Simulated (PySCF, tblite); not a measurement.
# C₇H₁₀O₃S, a complex of two parts: infrared bands, NMR shifts, interaction energy, core binding energies and electronic excitations, part 3 of 4

tblite 0.8.0 and PySCF 2.14.0. Atoms count from 0, parts from 1.

## Step 6: X-ray photoelectron lines: SCAN, X2C

Job settings and geometry (Å):

```
{"job": {"kind": "xps", "holes": 2}, "charge": 0, "multiplicity": 1, "parts": [{"atoms": "0-8", "charge": 0, "multiplicity": 1}, {"atoms": "9-20", "charge": 0, "multiplicity": 1}]}
C     -1.051369     0.310716     0.080970
S      0.716155     0.429933     0.335619
O      1.005915     0.478728     1.728577
O      1.287452     1.417754    -0.529394
O      1.180982    -1.004238    -0.244148
H     -1.497507     1.239524     0.411575
H     -1.219586     0.150226    -0.973988
H     -1.401219    -0.522922     0.672002
H      1.771692    -0.858884    -0.984001
C     -1.775688     3.676418     3.224993
C     -2.614399     4.700251     2.816066
C     -2.487949     5.230991     1.543666
C     -1.520041     4.741607     0.682058
C     -0.678825     3.719463     1.090772
C     -0.808436     3.184689     2.363917
H     -1.874397     3.264251     4.218842
H     -3.366094     5.085922     3.489765
H     -3.142017     6.029117     1.223677
H     -1.419055     5.160939    -0.308442
H      0.083157     3.338314     0.426185
H     -0.151950     2.386508     2.676996
```

Method: delta-SCF UKS SCAN, pcX-2 on the ionised atom, pcseg-1 elsewhere, spin-free X2C.

The program printed:

```text
ground state, core basis on atom 2 (O), 239 functions
  cycle   1  E = -897.18927278  |g| = 1.31e+00
  cycle   2  E = -896.22146575  |g| = 2.61e+00
  cycle   3  E = -897.47617117  |g| = 4.47e-01
  cycle   4  E = -897.51468075  |g| = 1.55e-01
  cycle   5  E = -897.51772895  |g| = 7.50e-02
  cycle   6  E = -897.51882276  |g| = 2.49e-02
  cycle   7  E = -897.51891855  |g| = 1.31e-02
  cycle   8  E = -897.51895028  |g| = 2.68e-03
  cycle   9  E = -897.51895113  |g| = 7.62e-04
  cycle  10  E = -897.51895315  |g| = 2.74e-04
  E(ground) = -897.56083736 Eh
hole in O 1s of atom 2
  cycle   1  E = -876.90682719  |g| = 2.23e+00
  cycle   2  E = -874.81379857  |g| = 2.64e+00
  cycle   3  E = -877.31566112  |g| = 9.28e-01
  cycle   4  E = -877.62728435  |g| = 5.39e-01
  cycle   5  E = -877.69635178  |g| = 3.13e-01
  cycle   6  E = -877.73355433  |g| = 9.80e-02
  cycle   7  E = -877.73695160  |g| = 3.46e-02
  cycle   8  E = -877.73743463  |g| = 9.61e-03
  cycle   9  E = -877.73746577  |g| = 5.30e-03
  cycle  10  E = -877.73748096  |g| = 1.28e-03
  cycle  11  E = -877.73748097  |g| = 8.20e-04
  cycle  12  E = -877.73748111  |g| = 2.10e-04
  E(ion) = -877.78092845 Eh   <S^2> = 0.7639   hole on atom = 1.000   binding energy = 538.239 eV
ground state, core basis on atom 14 (C), 239 functions
  cycle   1  E = -897.48464011  |g| = 1.00e-01
  cycle   2  E = -897.47919559  |g| = 1.86e-01
  cycle   3  E = -897.48578582  |g| = 2.74e-02
  cycle   4  E = -897.48588061  |g| = 1.73e-02
  cycle   5  E = -897.48593937  |g| = 3.45e-03
  cycle   6  E = -897.48593968  |g| = 8.89e-04
  cycle   7  E = -897.48594263  |g| = 2.06e-04
  E(ground) = -897.53281686 Eh
hole in C 1s of atom 14
  cycle   1  E = -886.24399240  |g| = 1.52e+00
  cycle   2  E = -885.08359044  |g| = 2.07e+00
  cycle   3  E = -886.61275912  |g| = 6.09e-01
  cycle   4  E = -886.70452893  |g| = 4.49e-01
  cycle   5  E = -886.82638198  |g| = 9.81e-02
  cycle   6  E = -886.83019208  |g| = 3.41e-02
  cycle   7  E = -886.83073632  |g| = 1.63e-02
  cycle   8  E = -886.83089087  |g| = 1.08e-02
  cycle   9  E = -886.83099996  |g| = 6.15e-03
  cycle  10  E = -886.83113742  |g| = 5.84e-03
  cycle  11  E = -886.83124525  |g| = 4.80e-03
  cycle  12  E = -886.83140295  |g| = 4.19e-03
  cycle  13  E = -886.83145358  |g| = 2.48e-03
  cycle  14  E = -886.83145356  |g| = 1.06e-03
  cycle  15  E = -886.83145931  |g| = 1.03e-03
  cycle  16  E = -886.83145919  |g| = 5.42e-04
  cycle  17  E = -886.83145984  |g| = 2.20e-04
  E(ion) = -886.87701094 Eh   <S^2> = 0.8271   hole on atom = 1.000   binding energy = 289.959 eV

== part 1 alone, relaxed ==
ground state, core basis on atom 2 (O), 125 functions
  cycle   1  E = -665.07067209  |g| = 1.25e+00
  cycle   2  E = -664.09658700  |g| = 2.59e+00
  cycle   3  E = -665.31754881  |g| = 4.05e-01
  cycle   4  E = -665.34743219  |g| = 1.57e-01
  cycle   5  E = -665.35083415  |g| = 6.55e-02
  cycle   6  E = -665.35164939  |g| = 2.39e-02
  cycle   7  E = -665.35173546  |g| = 1.15e-02
  cycle   8  E = -665.35176173  |g| = 2.50e-03
  cycle   9  E = -665.35176153  |g| = 5.05e-04
  cycle  10  E = -665.35176387  |g| = 4.38e-05
  E(ground) = -665.38136566 Eh
hole in O 1s of atom 2
  cycle   1  E = -644.74309845  |g| = 2.23e+00
  cycle   2  E = -643.94883624  |g| = 2.40e+00
  cycle   3  E = -645.33661131  |g| = 7.83e-01
  cycle   4  E = -645.39268198  |g| = 6.75e-01
  cycle   5  E = -645.55528225  |g| = 1.77e-01
  cycle   6  E = -645.56546918  |g| = 8.23e-02
  cycle   7  E = -645.56783939  |g| = 1.91e-02
  cycle   8  E = -645.56800066  |g| = 4.37e-03
  cycle   9  E = -645.56801083  |g| = 1.79e-03
  cycle  10  E = -645.56801180  |g| = 6.82e-04
  cycle  11  E = -645.56801206  |g| = 1.81e-04
  E(ion) = -645.59928917 Eh   <S^2> = 0.7643   hole on atom = 1.000   binding energy = 538.298 eV

== part 2 alone, relaxed ==
ground state, core basis on atom 5 (C), 145 functions
  cycle   1  E = -232.12963711  |g| = 4.47e-01
  cycle   2  E = -232.10198633  |g| = 5.56e-01
  cycle   3  E = -232.18757789  |g| = 3.82e-02
  cycle   4  E = -232.18780197  |g| = 2.04e-02
  cycle   5  E = -232.18783549  |g| = 1.72e-02
  cycle   6  E = -232.18792523  |g| = 1.11e-03
  cycle   7  E = -232.18792575  |g| = 1.03e-03
  cycle   8  E = -232.18792586  |g| = 4.81e-05
  E(ground) = -232.19784060 Eh
hole in C 1s of atom 5
  cycle   1  E = -220.94054941  |g| = 1.52e+00
  cycle   2  E = -219.83524382  |g| = 2.04e+00
  cycle   3  E = -221.31055083  |g| = 6.02e-01
  cycle   4  E = -221.39996566  |g| = 4.44e-01
  cycle   5  E = -221.51941233  |g| = 9.20e-02
  cycle   6  E = -221.52281685  |g| = 3.10e-02
  cycle   7  E = -221.52333693  |g| = 1.07e-02
  cycle   8  E = -221.52347079  |g| = 6.55e-03
  cycle   9  E = -221.52355712  |g| = 5.83e-03
  cycle  10  E = -221.52366880  |g| = 5.17e-03
  cycle  11  E = -221.52376327  |g| = 4.71e-03
  cycle  12  E = -221.52394223  |g| = 2.67e-03
  cycle  13  E = -221.52394685  |g| = 1.25e-03
  cycle  14  E = -221.52395396  |g| = 8.09e-04
  cycle  15  E = -221.52395521  |g| = 5.87e-04
  cycle  16  E = -221.52395594  |g| = 3.90e-04
  E(ion) = -221.53267988 Eh   <S^2> = 0.8242   hole on atom = 1.000   binding energy = 290.214 eV
```

Wall time 85 s (1 thread of AMD EPYC 7R43, shared host); peak memory 0.75 GiB.

Binding energies by hole, beside the orbital energy of the ground state; the difference holds orbital relaxation and, for a density functional, its self-interaction error:

```csv
hole,stands for,environment,ΔSCF (eV),−ε (eV),⟨S²⟩
O1s on O2,O2,oxygen bonded to S,538.24,516.8,0.764
C1s on C14,C14,"carbon bonded to 2 C, H",289.96,273.6,0.827
```

Against the parts alone, each relaxed by itself:

| hole | alone (eV) | in the cluster | change (eV) |
| --- | --- | --- | --- |
| O1s on O2 | 538.30 | 538.24 | -0.06 |
| C1s on C14 | 290.21 | 289.96 | -0.25 |

## Step 7: Excited states and response: CAM-B3LYP/def2-SVP

Same as in step 6 but for these lines:

```diff
@@ -1,2 +1,2 @@
-{"job": {"kind": "xps", "holes": 2}, "charge": 0, "multiplicity": 1, "parts": [{"atoms": "0-8", "charge": 0, "multiplicity": 1}, {"atoms": "9-20", "charge": 0, "multiplicity": 1}]}
+{"job": {"kind": "uv", "xc": "CAM-B3LYP", "basis": "def2-SVP", "nstates": 6, "ntriplets": 2, "ip": false}, "charge": 0, "multiplicity": 1, "parts": [{"atoms": "0-8", "charge": 0, "multiplicity": 1}, {"atoms": "9-20", "charge": 0, "multiplicity": 1}]}
 C     -1.051369     0.310716     0.080970
```

Method: TDDFT CAM-B3LYP/def2-SVP, vertical, gas phase, core orbitals frozen in the response.

The program printed:

```text
coarse grid: 18688 points
cycle   1  E = -895.3751415354  dE =  2.748e+00  |g| = 1.263e+00  |ddm| = 5.786e+00
cycle   2  E = -895.1267585065  dE =  2.484e-01  |g| = 1.759e+00  |ddm| = 2.626e+00
cycle   3  E = -895.6810454628  dE = -5.543e-01  |g| = 1.551e-01  |ddm| = 1.522e+00
cycle   4  E = -895.6849424298  dE = -3.897e-03  |g| = 7.228e-02  |ddm| = 1.739e-01
cycle   5  E = -895.6858596487  dE = -9.172e-04  |g| = 1.596e-02  |ddm| = 6.745e-02
cycle   6  E = -895.6859132016  dE = -5.355e-05  |g| = 3.605e-03  |ddm| = 1.886e-02
cycle   7  E = -895.6859157565  dE = -2.555e-06  |g| = 1.510e-03  |ddm| = 4.208e-03
final grid: 177552 points
cycle   8  E = -895.8311808421  dE = -4.172e-05  |g| = 4.439e-03  |ddm| = 3.893e-02
cycle   9  E = -895.8311802021  dE =  6.400e-07  |g| = 5.142e-03  |ddm| = 9.667e-03
cycle  10  E = -895.8311856023  dE = -5.400e-06  |g| = 9.337e-04  |ddm| = 4.766e-03
cycle  11  E = -895.8311857725  dE = -1.701e-07  |g| = 1.757e-04  |ddm| = 9.135e-04
cycle  12  E = -895.8311857794  dE = -6.886e-09  |g| = 7.387e-05  |ddm| = 3.035e-04
cycle  13  E = -895.8311857805  dE = -1.098e-09  |g| = 2.033e-05  |ddm| = 8.051e-05
cycle  14  E = -895.8311857806  dE = -9.982e-11  |g| = 5.633e-06  |ddm| = 2.574e-05
converged SCF energy = -895.8311857806

Static polarisability (au): isotropic 92.386, principal 62.106 99.010 116.041

Singlet excitations
state   eV       nm        f      main configurations
  1   5.6643    218.9   0.00036   H->L 0.50, H-1->L+1 0.48
  2   6.4194    193.1   0.00038   H-1->L 0.49, H->L+1 0.49
  3   7.4255    167.0   0.75182   H-1->L+1 0.27, H->L 0.26, H->L+1 0.23
  4   7.4558    166.3   0.54361   H-1->L 0.27, H->L+1 0.26, H-1->L+1 0.22
  5   8.0008    155.0   0.00004   H-6->L 0.26, H-3->L 0.25, H-5->L+1 0.18
  6   8.0794    153.5   0.00761   H-3->L+1 0.31, H-6->L+1 0.30, H-3->L 0.09

Triplet excitations (Tamm-Dancoff, eV): 4.2281 4.9712

== part 1 alone, relaxed ==
coarse grid: 8448 points
cycle   1  E = -663.4901155687  dE =  1.558e+00  |g| = 1.255e+00  |ddm| = 3.356e+00
cycle   2  E = -663.2173396696  dE =  2.728e-01  |g| = 1.780e+00  |ddm| = 2.480e+00
cycle   3  E = -663.7843280456  dE = -5.670e-01  |g| = 1.495e-01  |ddm| = 1.500e+00
cycle   4  E = -663.7879175558  dE = -3.590e-03  |g| = 6.429e-02  |ddm| = 1.548e-01
cycle   5  E = -663.7886355959  dE = -7.180e-04  |g| = 1.226e-02  |ddm| = 4.875e-02
cycle   6  E = -663.7886676807  dE = -3.208e-05  |g| = 3.121e-03  |ddm| = 1.309e-02
cycle   7  E = -663.7886696703  dE = -1.990e-06  |g| = 1.224e-03  |ddm| = 3.257e-03
final grid: 78072 points
cycle   8  E = -663.8844439130  dE = -1.723e-05  |g| = 3.197e-03  |ddm| = 1.337e-02
cycle   9  E = -663.8844428175  dE =  1.095e-06  |g| = 4.121e-03  |ddm| = 5.909e-03
cycle  10  E = -663.8844461606  dE = -3.343e-06  |g| = 5.110e-04  |ddm| = 3.380e-03
cycle  11  E = -663.8844462111  dE = -5.051e-08  |g| = 1.386e-04  |ddm| = 5.201e-04
cycle  12  E = -663.8844462155  dE = -4.335e-09  |g| = 6.006e-05  |ddm| = 1.750e-04
cycle  13  E = -663.8844462161  dE = -6.828e-10  |g| = 1.172e-05  |ddm| = 5.608e-05
converged SCF energy = -663.8844462161

Static polarisability (au): isotropic 33.819, principal 31.421 33.589 36.445

Singlet excitations
state   eV       nm        f      main configurations
  1   8.6111    144.0   0.00674   H->L 0.78, H->L+1 0.11
  2   9.0884    136.4   0.00371   H-2->L 0.33, H->L+1 0.14, H-2->L+1 0.10
  3   9.2288    134.3   0.05468   H-1->L 0.65, H-1->L+1 0.10, H-2->L 0.09
  4   9.3857    132.1   0.00390   H-2->L 0.31, H->L+1 0.19, H->L+3 0.18
  5   9.5628    129.7   0.00532   H-3->L 0.47, H-1->L+1 0.14, H-3->L+1 0.08
  6   9.8149    126.3   0.00911   H->L+3 0.29, H->L+2 0.20, H-4->L 0.11

Triplet excitations (Tamm-Dancoff, eV): 8.0855 8.5846

== part 2 alone, relaxed ==
coarse grid: 10240 points
cycle   1  E = -231.8690897769  dE =  1.164e+00  |g| = 2.518e-01  |ddm| = 4.685e+00
cycle   2  E = -231.8824755687  dE = -1.339e-02  |g| = 1.691e-01  |ddm| = 9.305e-01
cycle   3  E = -231.8899645841  dE = -7.489e-03  |g| = 2.408e-02  |ddm| = 1.935e-01
cycle   4  E = -231.8901318131  dE = -1.672e-04  |g| = 1.882e-03  |ddm| = 7.390e-02
cycle   5  E = -231.8901328737  dE = -1.061e-06  |g| = 2.785e-04  |ddm| = 3.204e-03
final grid: 99480 points
cycle   6  E = -231.9397352839  dE = -2.423e-05  |g| = 2.971e-03  |ddm| = 2.963e-02
cycle   7  E = -231.9397362903  dE = -1.006e-06  |g| = 2.391e-03  |ddm| = 6.708e-03
cycle   8  E = -231.9397377914  dE = -1.501e-06  |g| = 9.814e-05  |ddm| = 2.555e-03
cycle   9  E = -231.9397377929  dE = -1.552e-09  |g| = 7.569e-05  |ddm| = 2.816e-04
cycle  10  E = -231.9397377944  dE = -1.468e-09  |g| = 2.028e-05  |ddm| = 9.811e-05
cycle  11  E = -231.9397377945  dE = -1.132e-10  |g| = 2.865e-06  |ddm| = 2.380e-05
converged SCF energy = -231.9397377945

Static polarisability (au): isotropic 56.594, principal 27.336 71.218 71.228

Singlet excitations
state   eV       nm        f      main configurations
  1   5.6844    218.1   0.00000   H->L+1 0.49, H-1->L 0.49
  2   6.4506    192.2   0.00000   H->L 0.48, H-1->L+1 0.48
  3   7.5008    165.3   0.62206   H-1->L 0.45, H->L+1 0.45
  4   7.5009    165.3   0.62219   H-1->L+1 0.45, H->L 0.45
  5   8.1056    153.0   0.00000   H-2->L+1 0.46, H-3->L 0.45
  6   8.1137    152.8   0.00003   H->L+2 0.98

Triplet excitations (Tamm-Dancoff, eV): 4.2346 4.9881
```

Wall time 68 s (1 thread of AMD EPYC 7R43, shared host); peak memory 1.2 GiB.

Frontier orbitals and where they lie:

```
orbital      eV                         atoms
 HOMO−3  -10.69     O3 31 %, O2 24 %, C14 5 %
 HOMO−2  -10.29      O3 41 %, O2 38 %, O4 9 %
 HOMO−1   -8.39   C12 27 %, C9 26 %, C10 22 %
   HOMO   -8.38  C14 32 %, C11 32 %, C13 11 %
   LUMO    1.19  C10 23 %, C12 22 %, C13 22 %
 LUMO+1    1.22   C14 30 %, C11 30 %, C12 9 %
 LUMO+2    2.03      H8 54 %, O4 12 %, S1 7 %
```

With each of the 6 states as a Gaussian band of 0.4 eV half-width at 1/e, the curve within the window shown has maxima at 167 nm (ε 52,000) L/(mol cm). Beyond the last state computed it falls off for lack of states. The curve at chosen wavelengths:

```tsv
nm	ε (L/mol/cm)
148	386
152	2356
156	10543
160	28647
163	43831
167	52350
171	42214
175	24209
179	10338
183	3425
186	1298
190	310
194	73
198	24
202	14
206	12
209	13
213	14
217	15
221	15
225	13
229	10
232	8
236	5
240	3
244	2
```

Further results of this job:

| property | computed |
| --- | --- |
| dipole moment (D) | 3.58 |
| polarisability (Å³) | 13.69 |
| HOMO–LUMO gap (eV) | 9.57 |
| −ε(HOMO) (eV) | 8.38 |

Against the parts alone, each relaxed by itself:

```csv
part,S1 alone (eV),f,α alone (Å³)
1,8.61,0.007,5.01
2,5.68,0.000,8.39
```

(Part 3 of 4 ends here.)
